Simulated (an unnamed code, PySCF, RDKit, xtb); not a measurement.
# MoCl4O: ranking a sample of isomers, part 2 of 2

Which of a sample of isomers of MoCl4O is the most stable in the gas at 298.15 K, and what are its properties? The sample is small against all isomers, and the most stable one of this formula need not be in it. One structure proposed beforehand is put among the starts (marked given), to see whether the search confirms or beats it.

xtb, the unnamed code and PySCF; isolated molecules. The steps go on from the part before.

## Step 12: The ranking

Energies in kcal/mol from c427; G adds the thermal terms to the CCSD(T)/def2-SVP energy. The columns left of the relaxed level are at the tight-binding geometries.

```tsv
label	SMILES	spin	r2SCAN-D4/def2-SVP	PBE0-D4/def2-SVP	HF/def2-SVP	MP2/def2-SVP	CCSD(T)/def2-SVP	G	share at equilibrium	T1
c427	[O]=[Mo]([Cl])([Cl])([Cl])[Cl]	singlet	0.0	0.0	0.0	0.0	0.0	0.0	100.0 %	0.024
c427t	[O]=[Mo]([Cl])([Cl])([Cl])[Cl]	triplet	32.2	23.8	-10.3	42.7	23.9	21.5	< 0.1 %	0.024
```

Lowest found: c427, `[O]=[Mo]([Cl])([Cl])([Cl])[Cl]`, a singlet. Bond lengths: Cl1–Mo5 2.290 Å, Cl2–Mo5 2.290 Å, Cl3–Mo5 2.290 Å, Cl4–Mo5 2.290 Å, Mo5–O6 1.633 Å. Angles: Cl1–Mo5–Cl2 86.7°, Cl1–Mo5–Cl3 152.4°, Cl1–Mo5–Cl4 86.7°, Cl1–Mo5–O6 103.8°, Cl2–Mo5–Cl3 86.7°, Cl2–Mo5–Cl4 152.4°, Cl2–Mo5–O6 103.8°, Cl3–Mo5–Cl4 86.7°, Cl3–Mo5–O6 103.8°, Cl4–Mo5–O6 103.8°.

```xyz
6

Cl    0.3410   -1.1187    1.9453
Cl   -0.2148   -2.0344   -1.0122
Cl   -1.1767    0.8729   -1.7315
Cl   -0.6209    1.7886    1.2260
Mo    0.0928    0.0120   -0.0308
O     1.6206    0.4155   -0.4429
```

## Step 13: Density, orbitals and dipole (PBE0/def2-SVPD)

input.yaml reads:

```yaml
crystal:
  periodic: [false, false, false]
  atoms:
    - {symbol: Cl, position_ang: [0.340981, -1.118672, 1.945273]}
    - {symbol: Cl, position_ang: [-0.214814, -2.034363, -1.012220]}
    - {symbol: Cl, position_ang: [-1.176677, 0.872865, -1.731520]}
    - {symbol: Cl, position_ang: [-0.620898, 1.788553, 1.225978]}
    - {symbol: Mo, position_ang: [0.092816, 0.011976, -0.030846]}
    - {symbol: O, position_ang: [1.620595, 0.415541, -0.442864]}
basis:
  gaussian: {orbitals: def2-SVPD}
hamiltonian: {xc: {name: PBE0}}
output: {forces: true, orbitals: {seedname: orbitals}}
```

The run is started by

```sh
$ dft run input.yaml --threads 2 --pin off --max-ram 5220MiB --events-out events.jsonl --progress --plain --runs-dir runs
```

Output (excerpt; [...] marks lines left out):

```text
Warning: RAYON_NUM_THREADS=2 ignored (pool sized by the plan → 2); use --threads N
Functional definition: PBE0
  name "PBE0"
[...]
1528 factors; integrals over basis functions are off by at most 8.5e-4 eV
[...]
mean field -53963.22314499 eV, -1983.1118729920 hartree, gradient 2.6e-5 eV, S^2 0.000000; 0 other end points of the search recorded, 0 dependent functions left out
[...]
reference -53963.22318517 eV, -1983.1118744687 hartree; 45, 45 occupied and 120, 120 virtual orbitals, 1528 factors
Total energy: -53963.22318517 eV, -1983.1118744687 hartree
Atom 0 at     0.340981    -1.118672     1.945273 Å, force    -0.011117    -0.020011     0.032426 eV/Å
Atom 1 at    -0.214814    -2.034363    -1.012220 Å, force    -0.018985    -0.032671    -0.010024 eV/Å
Atom 2 at    -1.176677     0.872865    -1.731520 Å, force    -0.032842     0.008347    -0.020491 eV/Å
Atom 3 at    -0.620898     1.788553     1.225978 Å, force    -0.024733     0.021147     0.021827 eV/Å
Atom 4 at     0.092816     0.011976    -0.030846 Å, force    -0.039500    -0.010283     0.010649 eV/Å
Atom 5 at     1.620595     0.415541    -0.442864 Å, force     0.127177     0.033470    -0.034386 eV/Å
Dipole moment:    -0.024165    -0.006392     0.006526 e Å
```

It took 8.1 s on 2 threads of Arm Neoverse V2, shared host; peak memory 0.52 GiB.

## Step 14: Electronic excitations (TD-CAM-B3LYP/def2-SVPD)

An in-house driver calls PySCF's response routines at TD-CAM-B3LYP/def2-SVPD; it has no typed input.

Output:

```text
coarse grid: 38616 points
cycle   1  E = -1983.4843393034  dE = -7.522e+00  |g| = 1.186e+00  |ddm| = 4.046e+00
cycle   2  E = -1980.2479792140  dE =  3.236e+00  |g| = 4.232e+00  |ddm| = 4.233e+00
cycle   3  E = -1983.7573317463  dE = -3.509e+00  |g| = 2.343e-01  |ddm| = 3.230e+00
cycle   4  E = -1983.7604146800  dE = -3.083e-03  |g| = 2.160e-01  |ddm| = 4.895e-01
cycle   5  E = -1983.7704994981  dE = -1.008e-02  |g| = 5.109e-02  |ddm| = 2.715e-01
cycle   6  E = -1983.7711960778  dE = -6.966e-04  |g| = 9.435e-03  |ddm| = 6.792e-02
cycle   7  E = -1983.7712227835  dE = -2.671e-05  |g| = 2.072e-03  |ddm| = 1.384e-02
cycle   8  E = -1983.7712250907  dE = -2.307e-06  |g| = 6.867e-04  |ddm| = 5.649e-03
final grid: 72600 points
cycle   9  E = -1983.7712516457  dE = -1.433e-07  |g| = 1.164e-03  |ddm| = 2.784e-03
cycle  10  E = -1983.7712498592  dE =  1.787e-06  |g| = 3.358e-03  |ddm| = 3.276e-03
cycle  11  E = -1983.7712519587  dE = -2.100e-06  |g| = 1.524e-04  |ddm| = 2.435e-03
cycle  12  E = -1983.7712519685  dE = -9.828e-09  |g| = 7.355e-05  |ddm| = 2.587e-04
cycle  13  E = -1983.7712519719  dE = -3.325e-09  |g| = 7.222e-05  |ddm| = 2.678e-04
cycle  14  E = -1983.7712519737  dE = -1.868e-09  |g| = 7.553e-06  |ddm| = 1.172e-04
cycle  15  E = -1983.7712519738  dE = -1.228e-11  |g| = 2.608e-06  |ddm| = 1.478e-05
converged SCF energy = -1983.7712519738

Static polarisability (au): isotropic 109.824, principal 76.511 126.480 126.481

Singlet excitations
state   eV       nm        f      main configurations
  1   2.2786    544.1   0.00000   H->L 0.98
  2   2.5566    485.0   0.00000   H-3->L 1.00
  3   2.7581    449.5   0.02972   H-1->L 0.75, H-4->L 0.12, H-5->L 0.09
  4   2.7582    449.5   0.02972   H-2->L 0.75, H-5->L 0.12, H-4->L 0.09
  5   2.9040    426.9   0.01830   H-4->L 0.49, H-5->L 0.29, H-1->L 0.19
  6   2.9041    426.9   0.01832   H-5->L 0.49, H-4->L 0.29, H-2->L 0.19
  7   3.5171    352.5   0.00000   H-6->L 0.99
  8   3.8547    321.6   0.00051   H->L+1 0.98

Triplet excitations (Tamm-Dancoff, eV): 1.5913 2.2396 2.2397
```

The roots found:

```tsv
excited state	energy (eV)	strength
1	2.279	0.0000
2	2.557	0.0000
3	2.758	0.0297
4	2.758	0.0297
5	2.904	0.0183
6	2.904	0.0183
7	3.517	0.0000
8	3.855	0.0005
```

## Step 15: The cation at the same geometry (PBE0/def2-SVPD)

Edit input.yaml of step 13 so:

```diff
@@ -11,3 +11,4 @@
   gaussian: {orbitals: def2-SVPD}
+total_charge: 1
+magnetization: {spin_polarized: true, initial_magnetization: 1}
 hamiltonian: {xc: {name: PBE0}}
-output: {forces: true, orbitals: {seedname: orbitals}}
```

The run is started by

```sh
$ dft run input.yaml --threads 2 --pin off --max-ram 5220MiB --events-out events.jsonl --progress --plain --runs-dir runs
```

Output:

```text
Warning: RAYON_NUM_THREADS=2 ignored (pool sized by the plan → 2); use --threads N
[... 2 set-up lines as earlier in the session ...]
  parameter a = 0.25
  parameter kappa = 0.804
  parameter beta = 0.06672455060314922
  exchange = (1 - a)*pbe_x(kappa = kappa, mu = beta*pi^2/3) + a*exact_x
  correlation = pbe_c(beta = beta)
1528 factors; integrals over basis functions are off by at most 8.5e-4 eV
mean field evaluation 1: about -53940.9232 eV, gradient 5.5e1 eV
mean field evaluation 2: about -53752.5257 eV, gradient 1.8e2 eV
mean field evaluation 4: about -53950.7996 eV, gradient 1.7e1 eV
mean field evaluation 8: about -53952.3567 eV, gradient 4.9e-1 eV
mean field evaluation 16: about -53952.3584 eV, gradient 3.2e-3 eV
mean field evaluation 32: about -53951.7697 eV, gradient 5.5e0 eV
mean field -53952.35835512 eV, -1982.7125993287 hartree, gradient 2.8e-5 eV, S^2 0.768952; 6 other end points of the search recorded, 0 dependent functions left out
reference -53952.35840157 eV, -1982.7126010358 hartree; 45, 44 occupied and 120, 121 virtual orbitals, 1528 factors
Total energy: -53952.35840157 eV, -1982.7126010358 hartree
```

Wall time 22 s (2 threads of Arm Neoverse V2, shared host); peak memory 0.77 GiB.

Difference from the parent: 10.86 eV.

## Step 16: The anion at the same geometry (PBE0/def2-SVPD)

input.yaml reads:

```yaml
crystal:
  periodic: [false, false, false]
  atoms:
    - symbol: Cl
      position_ang: [0.340981, -1.118672, 1.945273]
    - symbol: Cl
      position_ang: [-0.214814, -2.034363, -1.012220]
    - symbol: Cl
      position_ang: [-1.176677, 0.872865, -1.731520]
    - symbol: Cl
      position_ang: [-0.620898, 1.788553, 1.225978]
    - symbol: Mo
      position_ang: [0.092816, 0.011976, -0.030846]
    - symbol: O
      position_ang: [1.620595, 0.415541, -0.442864]
basis:
  gaussian: {orbitals: def2-SVPD}
hamiltonian: {xc: {name: PBE0}}
magnetization: {spin_polarized: true, initial_magnetization: 1}
scf: {lower_state_search: "off"}
total_charge: -1
```

The run is started by

```sh
$ dft run input.yaml --threads 2 --pin off --max-ram 5220MiB --events-out events.jsonl --progress --plain --runs-dir runs
```

Output (excerpt; [...] marks lines left out):

```text
Warning: RAYON_NUM_THREADS=2 ignored (pool sized by the plan → 2); use --threads N
[... 2 set-up lines as earlier in the session ...]
[...]
1528 factors; integrals over basis functions are off by at most 8.5e-4 eV
[...]
mean field -53967.56191687 eV, -1983.2713199175 hartree, gradient 9.0e-6 eV, S^2 0.755897; 0 other end points of the search recorded, 0 dependent functions left out
reference -53967.56195087 eV, -1983.2713211672 hartree; 46, 45 occupied and 119, 120 virtual orbitals, 1528 factors
Total energy: -53967.56195087 eV, -1983.2713211672 hartree
Checks for a lower state left out: stability, starts, cluster_reference, orbital_swaps, neighbouring_geometries, increment
```

Wall time 7.5 s (2 threads of Arm Neoverse V2, shared host); peak memory 0.56 GiB.

Parent less the species with the added electron: 4.34 eV.

## Step 17: The triplet at the same geometry (PBE0/def2-SVPD)

input.yaml reads:

```yaml
crystal:
  periodic: [false, false, false]
  atoms:
    - {symbol: Cl, position_ang: [0.340981, -1.118672, 1.945273]}
    - {symbol: Cl, position_ang: [-0.214814, -2.034363, -1.012220]}
    - {symbol: Cl, position_ang: [-1.176677, 0.872865, -1.731520]}
    - {symbol: Cl, position_ang: [-0.620898, 1.788553, 1.225978]}
    - {symbol: Mo, position_ang: [0.092816, 0.011976, -0.030846]}
    - {symbol: O, position_ang: [1.620595, 0.415541, -0.442864]}
basis:
  gaussian: {orbitals: def2-SVPD}
magnetization: {spin_polarized: true, initial_magnetization: 2}
hamiltonian: {xc: pbe0}
```

The run is started by

```sh
$ dft run input.yaml --threads 2 --pin off --max-ram 5220MiB --events-out events.jsonl --progress --plain --runs-dir runs
```

Output (excerpt; [...] marks lines left out):

```text
Warning: RAYON_NUM_THREADS=2 ignored (pool sized by the plan → 2); use --threads N
[... 7 set-up lines as earlier in the session ...]
1528 factors; integrals over basis functions are off by at most 8.5e-4 eV
mean field evaluation 1: about -53954.7802 eV, gradient 4.4e1 eV
mean field evaluation 2: about -53825.9501 eV, gradient 1.6e2 eV
mean field evaluation 4: about -53961.7359 eV, gradient 4.2e0 eV
mean field evaluation 8: about -53961.9607 eV, gradient 2.2e-1 eV
mean field evaluation 16: about -53961.9614 eV, gradient 1.3e-3 eV
mean field -53961.96144636 eV, -1983.0655064224 hartree, gradient 2.1e-5 eV, S^2 2.010255; 2 other end points of the search recorded, 0 dependent functions left out
reference -53961.96148619 eV, -1983.0655078862 hartree; 46, 44 occupied and 119, 121 virtual orbitals, 1528 factors
Total energy: -53961.96148619 eV, -1983.0655078862 hartree
```

Run time: 15 s. Hardware: 2 threads of Arm Neoverse V2, shared host; peak memory 0.77 GiB.

It lies 1.26 eV above the singlet.

## Step 18: Outcome

What follows sums up all 2 parts.

| quantity | value |
| --- | --- |
| lowest structure found | [O]=[Mo]([Cl])([Cl])([Cl])[Cl], singlet |
| next finalist | [O]=[Mo]([Cl])([Cl])([Cl])[Cl], triplet, 21.5 kcal/mol higher in G |
| share at equilibrium, among the finalists | 100.0 % |
| funnel | 8 starts, 5 minima at GFN2-xTB, 5 screening runs, 3 relaxed, 2 ranked |
| dipole moment (PBE0/def2-SVPD) | 0.12 D |
| HOMO energy (PBE0/def2-SVPD) | -9.01 eV |
| LUMO energy (PBE0/def2-SVPD) | -5.86 eV |
| HOMO–LUMO gap (PBE0/def2-SVPD) | 3.15 eV |
| lowest excitation (TD-CAM-B3LYP/def2-SVPD) | 2.28 eV (f = 0.000) |
| lowest triplet excitation, same level, Tamm-Dancoff | 1.59 eV |
| vertical ionisation energy | 10.86 eV |
| vertical electron affinity | 4.34 eV |
| vertical triplet less singlet | +1.26 eV |

In words: The lowest structure found is `[O]=[Mo]([Cl])([Cl])([Cl])[Cl]`. The margin of 21.5 kcal/mol over the next finalist is beyond the usual error of the last level; it says nothing of structures that weren't ranked. r2SCAN-D4/def2-SVP, PBE0-D4/def2-SVP and MP2/def2-SVP already put its bonding pattern lowest among the structures in one piece; HF/def2-SVP favours the triplet [O]=[Mo]([Cl])([Cl])([Cl])[Cl]. A large T1 diagnostic among the finalists warns that one reference determinant may not suffice. It concerns: the winner. Spin-orbit coupling, which matters for elements this heavy, is left out. 2 minima inside the window were never screened. The structure proposed beforehand is the winner. The search is not exhaustive (a finite list of starts, one conformer a finalist), so a lower isomer can't be ruled out. Only 1 drawn pattern was tried, so whole families of isomers are missing, and the result ranks this sample alone.
